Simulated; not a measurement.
# GaGeO: one candidate of a structure search, part 2 of 2

Aim: relax a trial structure of GaGeO and see where it ends.

DFT PBE, scalar-relativistic, plane waves, PAW. The steps go on from the part before.

### Step 4. Another rough relaxation

The end of the coarse run is made exact in the group found at a tolerance of 0.06 Å and reduced to its primitive cell.

input.yaml

```yaml
crystal:
  lattice:
    - [4.2309369984, 0.0, 0.0]
    - [-2.1154684992, 3.6640989224, 0.0]
    - [0.0, 0.0, 3.0412742767]
  atoms:
    - { symbol: Ga, position: [0.3333333333, 0.6666666667, 0.5] }
    - { symbol: Ge, position: [0.6666666667, 0.3333333333, 0.5] }
    - { symbol: O, position: [0.0, 0.0, 0.0] }
basis:
  ecutwfc: 420
kpoints:
  mp_grid: { grid: [6, 6, 6] }
hamiltonian:
  xc: pbe
scf:
  occupations: { method: gaussian, width: 0.1 }
  lower_state_search: "off"
output:
  forces: true
  stress: true
  eigenvalues: true
relax:
  adjacent_minimum: "off"
  f_tol: 0.04
  max_steps: 70
  cell: { stress_tol: 0.4 }
```

The run is started by

```console
$ dft run input.yaml --threads 1 --pin off --max-ram 2560MiB --backend cpu --events-out ev --progress --plain --runs-dir out
```

The program printed, shortened:

```text
Warning: RAYON_NUM_THREADS=1 ignored (pool sized by the plan → 1); use --threads N
[...]
Pseudopotentials: kind: paw
Pseudopotential: Ga, paw, valence charge 13, recommended cutoff 420 eV (normal), Ga.paw
Pseudopotential: Ge, paw, valence charge 14, recommended cutoff 420 eV (normal), Ge.paw
Pseudopotential: O, paw, valence charge 6, recommended cutoff 420 eV (normal), O.paw
Functional definition: PBE
[...]
Crystal: 3 atoms, lattice volume = 47.148 Å³
Basis set: ecut = 420 eV, 929 PW (Γ), exchange–correlation on 60×60×48 points (8 copies of the dense FFT grid, shifted against one another)
Bands: 21, of which v1, the nominal top of the filled ones, is band 17 counted from 1 (16 counted from 0)
Symmetry: 12 space group operations
Space group: P-6m2 (ITA 187), of the structure as read, at distance tolerance 3.6e-5 Å
k-points: 28 of 216 (time reversal used)
[...]
  atom   2  Ge     0.00000000     0.00000000     0.00000000
  atom   3  O     -0.00000000     0.00000000     0.00000000
[...]
--- Stress (GPa, compression-positive) ---
        0.010795       0.000000       0.000000
       -0.000000       0.010795       0.000000
        0.000000       0.000000      -0.099039
  P = ⅓ Tr σ = -0.0258 GPa (-0.258 kbar)
--- Band table (eV; the first three rows and the last of 28) ---
[... band rows left out ...]
[...]
--- Relaxed structure (3 steps of the walk, 3 accepted, 1 SCFs on fresh bases) ---
  F+E_penalty+E_count = -8641.89610634 eV   max|allowed force component| = 6.168e-17 eV/Å   (the final SCF, on the basis selected at the relaxed cell)
  cell:  # Å, volume = 46.5239 Å³
    - [4.23975999162465, 0.0, 0.0]
    - [-2.119879995812325, 3.6717398586958456, 0.0]
    - [0.0, 0.0, 2.9885665553506526]
  atoms:
    - { symbol: Ga, position: [0.3333333333333333, 0.6666666666666666, 0.49999999999999994] }
    - { symbol: Ge, position: [0.6666666666666666, 0.3333333333333333, 0.49999999999999994] }
    - { symbol: O, position: [1.1546464451110403e-34, 8.176337724608878e-34, 0.0] }
```

Run time: 7.8 s. Hardware: 1 thread of Intel Xeon 6975P-C (Granite Rapids), shared host; peak memory 0.41 GiB.

Relaxation path:

```
step  E - E(step 1) (eV/cell)  largest force component (eV/Å)  pressure (GPa)  volume (Å³)
   1                   0.0000                          0.0000           -0.49        47.15
   2                  -0.0059                          0.0000            0.58        46.10
   3                  -0.0060                          0.0000            0.01        46.52
   4                  -0.0049                          0.0000           -0.03        46.52
```

Step 1 is the start. Step 4 repeats the geometry before it on a plane-wave basis chosen anew for that cell, so its energy need not be comparable with the rows above.

|  | before | after | change |
| --- | --- | --- | --- |
| a (Å) | 4.231 | 4.240 | +0.2 % |
| b (Å) | 4.231 | 4.240 | +0.2 % |
| c (Å) | 3.041 | 2.989 | -1.7 % |
| volume (Å³/atom) | 15.72 | 15.51 | -1.3 % |
| shortest distance (Å) | 2.443 | 2.448 | +0.2 % |
| space group (0.01 Å) | P-6m2 | P-6m2 | same |

Forces and stress were held to the start's 12 operations: a distortion of lower symmetry was not tested.

### Step 5. Relaxation on the finer mesh

The end of the coarse run is made exact in the group found at a tolerance of 0.06 Å and reduced to its primitive cell.

input.yaml

```yaml
crystal:
  lattice:
    - [4.2397599916, 0.0, 0.0]
    - [-2.1198799958, 3.6717398587, 0.0]
    - [0.0, 0.0, 2.9885665554]
  atoms:
    - { symbol: Ga, position: [0.3333333333, 0.6666666667, 0.5] }
    - { symbol: Ge, position: [0.6666666667, 0.3333333333, 0.5] }
    - { symbol: O, position: [0.0, 0.0, 0.0] }
basis:
  ecutwfc: 420
kpoints:
  mp_grid: { grid: [12, 12, 16] }
hamiltonian:
  xc: pbe
scf:
  occupations: { method: gaussian, width: 0.1 }
output:
  forces: true
  stress: true
  eigenvalues: true
  write_density: true
  write_potential: true
  elf: true
  volumetric_format: npy
relax:
  adjacent_minimum: "off"
  f_tol: 0.01
  max_steps: 80
  cell: { stress_tol: 0.05 }
```

The run is started by

```console
$ dft run input.yaml --threads 1 --pin off --max-ram 2560MiB --backend cpu --events-out ev --progress --plain --runs-dir out
```

The program printed:

```text
Warning: RAYON_NUM_THREADS=1 ignored (pool sized by the plan → 1); use --threads N
[... 10 set-up lines as earlier in the session ...]
Crystal: 3 atoms, lattice volume = 46.524 Å³
Basis set: ecut = 420 eV, 915 PW (Γ), exchange–correlation on 60×60×40 points (8 copies of the dense FFT grid, shifted against one another)
Bands: 21, of which v1, the nominal top of the filled ones, is band 17 counted from 1 (16 counted from 0)
[... 2 set-up lines as earlier in the session ...]
k-points: 171 of 2304 (time reversal used)
[... 10 set-up lines as earlier in the session ...]
SCF iter   1: F=—  HF=-8641.893248 eV  |F-HF|=—  |Δ(HF+E_count)|=         —  Δρ=5.66e-3  dr2=7.75e-3  ethr=1.77e-3  ⟨swp⟩=5.2  Hψ=15272  notcnv=0
preconditioner: auto → none  [metal: Δε(μ)=0.004 eV  Ē_g=18.441 eV  σ=0.100 eV  W_gap=0.02  n_scr=8 (ndim 8)  ℏωp=31.3 eV  f_vac=0.000  D(μ)=2.39/eV (n_scr^D=26)  sad-step TF]
SCF iter   2: F=—  HF=-8641.891704 eV  |F-HF|=—  |Δ(HF+E_count)|=   1.54e-3  Δρ=3.01e-3  dr2=2.77e-3  ethr=2.35e-5  ⟨swp⟩=1.5  Hψ=5538  notcnv=0
SCF iter   3: F=—  HF=-8641.891702 eV  |F-HF|=—  |Δ(HF+E_count)|=   1.63e-6  Δρ=1.04e-3  dr2=2.95e-4  ethr=8.41e-6  ⟨swp⟩=2.0  Hψ=6192  notcnv=0
SCF iter   4: F=—  HF=-8641.891373 eV  |F-HF|=—  |Δ(HF+E_count)|=   3.29e-4  Δρ=2.93e-4  dr2=1.39e-5  ethr=8.95e-7  ⟨swp⟩=2.0  Hψ=6080  notcnv=0
SCF iter   5: F=—  HF=-8641.891378 eV  |F-HF|=—  |Δ(HF+E_count)|=   5.58e-6  Δρ=9.80e-5  dr2=2.92e-6  ethr=4.21e-8  ⟨swp⟩=2.0  Hψ=6346  notcnv=0
SCF iter   6: F=—  HF=-8641.891375 eV  |F-HF|=—  |Δ(HF+E_count)|=   3.49e-6  Δρ=3.91e-5  dr2=3.63e-7  ethr=8.84e-9  ⟨swp⟩=2.0  Hψ=6347  notcnv=0
SCF iter   7: F=-8641.891374 eV  HF=-8641.891374 eV  |F-HF|=4.80e-9  |Δ(HF+E_count)|=   2.48e-7  Δρ=5.32e-6  dr2=5.21e-9  ethr=3.03e-10  ⟨swp⟩=8.7  Hψ=27894  notcnv=0
SCF 1 converged in 7 iterations: F = -8641.891374 eV  dr2 = 5.21e-9
  Residual-converged pass: ⟨swp⟩=1.0  Hψ=4280  notcnv=0  max |occ|·‖R‖ = 7.1e-9 eV (tolerance 1.0e-8 eV)  dr2=5.21e-9  dr2_onsite=7.57e-9  max |Δocc| = 6.5e-11
relax step   1: F+E_penalty+E_count = -8641.89137448 eV  Δ(F+E_penalty+E_count) = +0.000e0 eV  max|allowed force component| = 1.110e-16 eV/Å  Δτ_max = 0.0000 Å  P = -0.036 GPa  Ω = 46.524 Å³  (7 SCF iters, dr2 threshold 1.00e-7 eV, accepted)
Crystal: 3 atoms, lattice volume = 46.720 Å³
Basis set: ecut = 420 eV, 917 PW (Γ), exchange–correlation on 60×60×40 points (8 copies of the dense FFT grid, shifted against one another)
[... 2 set-up lines as earlier in the session ...]
iter 1 solved again at ethr=1.25e-6 eV; its pass at ethr=3.10e-3 eV (dr2=4.12e-4 eV) is discarded
SCF iter   1: F=—  HF=-8641.891916 eV  |F-HF|=—  |Δ(HF+E_count)|=         —  Δρ=8.83e-4  dr2=4.85e-4  ethr=1.25e-6  ⟨swp⟩=2.0  Hψ=18925  notcnv=0
preconditioner: auto → none  [metal: Δε(μ)=0.008 eV  Ē_g=18.421 eV  σ=0.100 eV  W_gap=0.04  n_scr=8 (ndim 8)  ℏωp=31.2 eV  f_vac=0.000  D(μ)=2.51/eV (n_scr^D=26)]
SCF iter   2: F=—  HF=-8641.891794 eV  |F-HF|=—  |Δ(HF+E_count)|=   1.22e-4  Δρ=2.66e-4  dr2=4.03e-5  ethr=1.25e-6  ⟨swp⟩=1.9  Hψ=3882  notcnv=0
SCF iter   3: F=—  HF=-8641.891799 eV  |F-HF|=—  |Δ(HF+E_count)|=   4.60e-6  Δρ=3.81e-5  dr2=5.67e-7  ethr=1.22e-7  ⟨swp⟩=1.9  Hψ=3903  notcnv=0
iter 4 did not close the SCF: its close was put off for the readings that it lacked (scf_convergence_deferred on its scf_iter line)
SCF iter   4: F=-8641.891799 eV  HF=-8641.891799 eV  |F-HF|=7.83e-9  |Δ(HF+E_count)|=   1.51e-7  Δρ=8.80e-6  dr2=2.26e-8  ethr=1.72e-9  ⟨swp⟩=2.0  Hψ=6203  notcnv=0
iter 5 did not close the SCF: its close was put off for the readings that it lacked (scf_convergence_deferred on its scf_iter line)
SCF iter   5: F=-8641.891799 eV  HF=-8641.891799 eV  |F-HF|=1.04e-9  |Δ(HF+E_count)|=   5.76e-9  Δρ=3.09e-6  dr2=2.28e-9  ethr=6.86e-11  ⟨swp⟩=2.0  Hψ=6401  notcnv=0
SCF iter   6: F=-8641.891799 eV  HF=-8641.891799 eV  |F-HF|=1.46e-11  |Δ(HF+E_count)|=  5.46e-10  Δρ=5.24e-7  dr2=7.96e-11  ethr=6.90e-12  ⟨swp⟩=4.4  Hψ=18961  notcnv=0
the search or the solves at the SCF's close seem to have found levels that the self-consistency loop had missed (the run counts 1). By its estimate they hold under 1e-12 electrons; where the run keeps them, the occupations were computed again with them
SCF 2 converged in 6 iterations: F = -8641.891799 eV  dr2 = 7.96e-11
relax step   2: F+E_penalty+E_count = -8641.89179889 eV  Δ(F+E_penalty+E_count) = -4.244e-4 eV  max|allowed force component| = 1.449e-16 eV/Å  Δτ_max = 0.0000 Å  P = -0.144 GPa  Ω = 46.720 Å³  energy of the carried Pulay correction = -4.184e-4 eV  (6 SCF iters, dr2 threshold 3.00e-7 eV, accepted)
Crystal: 3 atoms, lattice volume = 46.626 Å³
Basis set: ecut = 420 eV, 905 PW (Γ), exchange–correlation on 60×60×40 points (8 copies of the dense FFT grid, shifted against one another)
iter 1 solved again at ethr=1.12e-6 eV; its pass at ethr=3.10e-3 eV (dr2=3.69e-4 eV) is discarded
SCF iter   1: F=—  HF=-8641.892172 eV  |F-HF|=—  |Δ(HF+E_count)|=         —  Δρ=8.05e-4  dr2=4.04e-4  ethr=1.12e-6  ⟨swp⟩=2.0  Hψ=18700  notcnv=0
preconditioner: auto → none  [metal: Δε(μ)=0.019 eV  Ē_g=18.438 eV  σ=0.100 eV  W_gap=0.11  n_scr=8 (ndim 8)  ℏωp=31.2 eV  f_vac=0.000  D(μ)=2.52/eV (n_scr^D=26)]
SCF iter   2: F=—  HF=-8641.892075 eV  |F-HF|=—  |Δ(HF+E_count)|=   9.75e-5  Δρ=2.82e-4  dr2=4.78e-5  ethr=1.12e-6  ⟨swp⟩=1.6  Hψ=3833  notcnv=0
SCF iter   3: F=—  HF=-8641.892088 eV  |F-HF|=—  |Δ(HF+E_count)|=   1.29e-5  Δρ=5.29e-5  dr2=1.61e-6  ethr=1.45e-7  ⟨swp⟩=1.4  Hψ=3753  notcnv=0
iter 4 did not close the SCF: its close was put off for the readings that it lacked (scf_convergence_deferred on its scf_iter line)
SCF iter   4: F=-8641.892088 eV  HF=-8641.892088 eV  |F-HF|=1.78e-7  |Δ(HF+E_count)|=   7.77e-8  Δρ=1.92e-5  dr2=8.76e-8  ethr=4.87e-9  ⟨swp⟩=2.0  Hψ=6150  notcnv=0
iter 5 did not close the SCF: its close was put off for the readings that it lacked (scf_convergence_deferred on its scf_iter line)
SCF iter   5: F=-8641.892088 eV  HF=-8641.892088 eV  |F-HF|=1.03e-8  |Δ(HF+E_count)|=   5.82e-8  Δρ=5.59e-6  dr2=6.78e-9  ethr=2.66e-10  ⟨swp⟩=2.0  Hψ=6329  notcnv=0
SCF iter   6: F=-8641.892088 eV  HF=-8641.892088 eV  |F-HF|=3.24e-10  |Δ(HF+E_count)|=   1.27e-8  Δρ=1.64e-6  dr2=6.83e-10  ethr=2.06e-11  ⟨swp⟩=5.0  Hψ=19851  notcnv=0
the search or the solves at the SCF's close seem to have found levels that the self-consistency loop had missed (the run counts 1). By its estimate they hold under 1e-12 electrons; where the run keeps them, the occupations were computed again with them
SCF 3 converged in 6 iterations: F = -8641.892088 eV  dr2 = 6.83e-10
relax step   3: F+E_penalty+E_count = -8641.89208788 eV  Δ(F+E_penalty+E_count) = -2.890e-4 eV  max|allowed force component| = 1.103e-16 eV/Å  Δτ_max = 0.0000 Å  P = +0.198 GPa  Ω = 46.626 Å³  energy of the carried Pulay correction = -2.731e-4 eV  (6 SCF iters, dr2 threshold 1.97e-7 eV, accepted)
[... 13 lines left out ...]
relax step   4: F+E_penalty+E_count = -8641.89195741 eV  Δ(F+E_penalty+E_count) = +1.305e-4 eV  max|allowed force component| = 1.434e-16 eV/Å  Δτ_max = 0.0000 Å  P = -0.007 GPa  Ω = 46.736 Å³  energy of the carried Pulay correction = -4.790e-4 eV  (6 SCF iters, dr2 threshold 1.56e-7 eV, accepted)
[... 12 lines left out ...]
relax step   5: F+E_penalty+E_count = -8641.89255420 eV  Δ(F+E_penalty+E_count) = -5.968e-4 eV  max|allowed force component| = 1.434e-16 eV/Å  Δτ_max = 0.0000 Å  P = +0.011 GPa  Ω = 46.736 Å³  stress off target by 5.00e-2 GPa  SCF on the basis re-selected at this cell (its energy is not comparable with the rows above)  (6 SCF iters)
[... 13 lines left out ...]
relax step   6: F+E_penalty+E_count = -8641.89250954 eV  Δ(F+E_penalty+E_count) = +4.467e-5 eV  max|allowed force component| = 1.049e-16 eV/Å  Δτ_max = 0.0000 Å  P = +0.002 GPa  Ω = 46.760 Å³  energy of the carried Pulay correction = -5.188e-5 eV  (6 SCF iters, accepted)
iter 1 solved again at ethr=1.47e-7 eV; its pass at ethr=3.10e-3 eV (dr2=4.85e-5 eV) is discarded
SCF iter   1: F=—  HF=-8641.892399 eV  |F-HF|=—  |Δ(HF+E_count)|=         —  Δρ=2.18e-4  dr2=4.59e-7  ethr=1.47e-7  ⟨swp⟩=2.9  Hψ=23537  notcnv=0
preconditioner: auto → none  [metal: Δε(μ)=0.015 eV  Ē_g=18.423 eV  σ=0.100 eV  W_gap=0.08  n_scr=8 (ndim 8)  ℏωp=31.2 eV  f_vac=0.000  D(μ)=2.52/eV (n_scr^D=26)]
SCF iter   2: F=—  HF=-8641.892528 eV  |F-HF|=—  |Δ(HF+E_count)|=   1.28e-4  Δρ=1.09e-4  dr2=1.15e-7  ethr=1.39e-9  ⟨swp⟩=2.2  Hψ=5395  notcnv=0
SCF iter   3: F=—  HF=-8641.892565 eV  |F-HF|=—  |Δ(HF+E_count)|=   3.77e-5  Δρ=2.85e-6  dr2=2.20e-9  ethr=3.48e-10  ⟨swp⟩=2.0  Hψ=5302  notcnv=0
SCF iter   4: F=—  HF=-8641.892565 eV  |F-HF|=—  |Δ(HF+E_count)|=   4.15e-9  Δρ=9.34e-7  dr2=2.69e-10  ethr=6.68e-12  ⟨swp⟩=2.0  Hψ=6320  notcnv=0
SCF iter   5: F=—  HF=-8641.892565 eV  |F-HF|=—  |Δ(HF+E_count)|=  3.82e-10  Δρ=5.33e-7  dr2=8.27e-11  ethr=1.00e-12  ⟨swp⟩=2.9  Hψ=5752  notcnv=0
SCF iter   6: F=-8641.892565 eV  HF=-8641.892565 eV  |F-HF|=5.46e-12  |Δ(HF+E_count)|=  2.16e-10  Δρ=1.36e-7  dr2=6.78e-12  ethr=1.00e-12  ⟨swp⟩=5.8  Hψ=15119  notcnv=0
SCF 7 converged in 6 iterations: F = -8641.892565 eV  dr2 = 6.78e-12
relax step   7: F+E_penalty+E_count = -8641.89256529 eV  Δ(F+E_penalty+E_count) = -5.575e-5 eV  max|allowed force component| = 1.573e-16 eV/Å  Δτ_max = 0.0000 Å  P = +0.003 GPa  Ω = 46.760 Å³  stress off target by 8.42e-3 GPa  SCF on the basis re-selected at this cell (its energy is not comparable with the rows above)  (6 SCF iters)
basis re-selected at this cell: Δ(F+E_penalty+E_count) = -5.575e-5 eV, ΔP = +0.001 GPa vs the last step (what re-selecting the basis moved, of the pressure what is left beyond the Pulay correction that the steps carried, after the strain that the cell walked since its last selection, with what the two solves' SCF thresholds leave and, on support functions, any second-order correction that the steps lacked; it is no measure of the basis error at this ecutwfc). This SCF's stress stands 8.42e-3 GPa from its target on what of the cell is left free (relax.cell.stress_tol is 5.00e-2 GPa) and its largest allowed force component is 1.57e-16 eV/Å (relax.f_tol is 1.00e-2 eV/Å): within both
SCF converged after 6 iterations
Free energy (F): -8641.892565 eV
Harris-Foulkes:  -8641.892565 eV  (|F-HF|=5.46e-12)
Internal energy: -8641.879952 eV  (E = F + TS)
E sigma→0 (E₀):  -8641.886258 eV
Entropy (-TS):   -0.012614 eV (-4.205 meV/atom)
Fermi energy:    8.670105 eV
--- Per-component energies (eV) ---
  E_band       = -185.392119
  E_kinetic    = 393.977431
  E_local      = -4314.122631  (includes V_loc(G=0)·N_el)
  E_nonlocal   = 885.730350
  E_hartree    = 1904.241888
  E_xc         = -217.135092
  E_vxc        = -214.525274  (∫ρ·V_xc dr)
  E_paw        = -4157.874135  (= ΣΔE_a)
  E_vpaw       = -744.938324  (= ΣTr[D̂ρ^β])
  E_aug_tail   = 0.002524  (compensation charges beyond the density's cutoff)
  E_ewald      = -3136.700286
  E_smearing   = -0.012614  (= −TS)
  E_closure    = -0.000000  (closes the sum)
  Σ components = -8641.892565   (vs F -8641.892565, Δ=0.00e0)
--- Forces (eV/Å), atoms counted from 1 ---
  atom   1  Ga    -0.00000000    -0.00000000     0.00000000
  atom   2  Ge     0.00000000     0.00000000    -0.00000000
  atom   3  O     -0.00000000     0.00000000    -0.00000000
  max |Σ_I F_I| component: 8.33e-17 eV/Å
--- Stress (GPa, compression-positive) ---
        0.000430       0.000000      -0.000000
        0.000000       0.000430      -0.000000
       -0.000000      -0.000000       0.008419
  P = ⅓ Tr σ = 0.0031 GPa (0.031 kbar)
--- Band table (eV; the first three rows and the last of 171) ---
  k-point 0: bands = ["-16.1858", "-16.0985", "-16.0985", "-16.0978", "-16.0978", "-8.1866", "-6.3406", "-6.2211", "-6.2211", "-6.1340", "-6.1340", "-1.4817", "6.0319", "6.0319", "7.4023", "7.6575", "7.6905", "7.6905", "13.8745", "15.3863", "15.3863"]
  k-point 1: bands = ["-16.1829", "-16.0989", "-16.0989", "-16.0984", "-16.0984", "-8.1671", "-6.3344", "-6.2204", "-6.2204", "-6.1371", "-6.1371", "-1.4512", "6.0592", "6.0592", "7.4277", "7.5995", "7.7406", "7.7406", "13.1977", "15.3530", "15.3530"]
  k-point 2: bands = ["-16.1746", "-16.1017", "-16.1017", "-16.0980", "-16.0980", "-8.1106", "-6.3166", "-6.2185", "-6.2185", "-6.1457", "-6.1457", "-1.3610", "6.1389", "6.1389", "7.2735", "7.6746", "7.8880", "7.8880", "11.9562", "15.2551", "15.2551"]
  k-point 170: bands = ["-16.1269", "-16.1254", "-16.1058", "-16.0961", "-16.0955", "-7.5694", "-6.2298", "-6.2171", "-6.1702", "-6.1514", "-6.1428", "1.6957", "3.8117", "4.4808", "4.8532", "5.3736", "9.2815", "9.9354", "10.2712", "15.7527", "15.8148"]
--- Relaxed structure (5 steps of the walk, 5 accepted, 2 SCFs on fresh bases) ---
  F+E_penalty+E_count = -8641.89256529 eV   max|allowed force component| = 1.573e-16 eV/Å   (the final SCF, on the basis selected at the relaxed cell)
  cell:  # Å, volume = 46.7603 Å³
    - [4.226291254088892, -7.476651256905315e-19, -6.5270340956112465e-19]
    - [-2.113145627044446, 3.660075589832974, 3.2635170478056127e-19]
    - [-4.600844350311952e-19, -8.668490790483807e-34, 3.022924973658687]
  atoms:
    - { symbol: Ga, position: [0.3333333333333334, 0.6666666666666669, 0.49999999999999994] }
    - { symbol: Ge, position: [0.6666666666666666, 0.3333333333333334, 0.49999999999999994] }
    - { symbol: O, position: [-1.0009214739162329e-33, -2.3312350469135307e-35, -1.8740012729953997e-35] }
```

Wall time 81 s (1 thread of Intel Xeon 6975P-C (Granite Rapids), shared host); peak memory 0.54 GiB.

The steps of the relaxation:

```csv
step,energy from step 1 (eV/cell),largest force component (eV/Å),pressure (GPa),volume (Å³)
1,0.0000,0.0000,-0.04,46.52
2,-0.0004,0.0000,-0.14,46.72
3,-0.0007,0.0000,0.20,46.63
4,-0.0006,0.0000,-0.01,46.74
5,-0.0012,0.0000,0.01,46.74
6,-0.0011,0.0000,0.00,46.76
7,-0.0012,0.0000,0.00,46.76
```

Step 1 is the start. Steps 5, 7 each repeat the geometry before them on a plane-wave basis chosen anew, so the energy can jump there without any move.

|  | before | after | change |
| --- | --- | --- | --- |
| a (Å) | 4.240 | 4.226 | -0.3 % |
| b (Å) | 4.240 | 4.226 | -0.3 % |
| c (Å) | 2.989 | 3.023 | +1.1 % |
| volume (Å³/atom) | 15.51 | 15.59 | +0.5 % |
| shortest distance (Å) | 2.448 | 2.440 | -0.3 % |
| space group (0.01 Å) | P-6m2 | P-6m2 | same |

Forces and stress were held to the start's 12 operations: a distortion of lower symmetry was not tested.

Density in a lattice plane of the grid's cell (edges 4.23 and 4.23 Å, at 0.500 of the third edge), which holds Ga and Ge.

Ten even steps from '0' (0.07 e/Å³) to '9' (44.96 e/Å³):
```
000000000000000000000000
000000000000000000000000
000000000000000000000000
000000000110000000000000
000000013421000000000000
000000258731000000000000
000001379620000000000000
000001354200000000000000
000000111000000000000000
000000000000000000000000
000000000000000011100000
000000000000000255310000
000000000000002698410000
000000000000014885200000
000000000000013431000000
000000000000001100000000
000000000000000000000000
000000000000000000000000
000000000000000000000000
000000000000000000000000
```
Columns run along the first of these edges and rows up along the second, over one cell in 24 and 20 even steps from the bottom left corner. Atoms in the plane (fractional): Ga at (0.33, 0.67), Ge at (0.67, 0.33).

ELF in the same plane.

Values, 12 rows by 12 columns:
```
0.04 0.04 0.10 0.26 0.34 0.38 0.38 0.35 0.26 0.10 0.04 0.03
0.05 0.10 0.21 0.28 0.23 0.19 0.25 0.28 0.22 0.10 0.05 0.04
0.16 0.26 0.28 0.18 0.06 0.05 0.18 0.28 0.26 0.16 0.11 0.11
0.42 0.34 0.23 0.06 0.31 0.03 0.24 0.35 0.42 0.33 0.29 0.33
0.59 0.38 0.19 0.05 0.03 0.19 0.38 0.57 0.48 0.40 0.40 0.48
0.61 0.38 0.25 0.18 0.24 0.38 0.62 0.52 0.35 0.26 0.36 0.51
0.59 0.35 0.28 0.28 0.35 0.57 0.52 0.27 0.04 0.05 0.28 0.51
0.42 0.26 0.22 0.26 0.42 0.48 0.35 0.04 0.16 0.06 0.34 0.47
0.16 0.10 0.10 0.16 0.33 0.40 0.26 0.05 0.06 0.25 0.39 0.33
0.05 0.04 0.05 0.11 0.29 0.40 0.36 0.28 0.34 0.39 0.28 0.11
0.04 0.03 0.04 0.11 0.33 0.48 0.51 0.51 0.47 0.33 0.11 0.04
0.03 0.04 0.05 0.16 0.42 0.59 0.61 0.59 0.42 0.16 0.05 0.04
```
Columns run along the first of these edges and rows up along the second, over one cell in 12 and 12 even steps from the bottom left corner. Atoms in the plane (fractional): Ga at (0.33, 0.67), Ge at (0.67, 0.33).

Both are smooth fields of the valence electrons: close to the nuclei they are not physical.

The highest ELF values outside the cores: 0.85 in the shell around O, 0.6 Å from O; 0.62 on the Ge–Ga line, 1.2 Å from Ge.

### Step 6. Summary of results

This closing draws on all 2 parts. Changes of volume or cell count from the first structure of part 1.

| quantity | value |
| --- | --- |
| symmetry at the end (tolerance 0.05 Å) | space group P-6m2 (No. 187) |
| conventional cell | a = 4.226 Å, b = 4.226 Å, c = 3.023 Å, α = 90.00°, β = 90.00°, γ = 120.00° |
| volume | 15.59 Å³/atom |
| energy over the elements (uncorrected; H, N, O, F and Cl as molecules) | +0.36 eV/atom |
| gap on the mesh | none (metal) |

The space group P-6m2 (No. 187) is kept, and the volume per atom shrinks by 16.4 % from the first guess. With a positive formation energy it can't be a ground state. No finished test with a distortion of lower symmetry is shown, so the end may be a saddle point. The final runs have no spin polarisation, so no magnetic state was tried and one may lie lower.
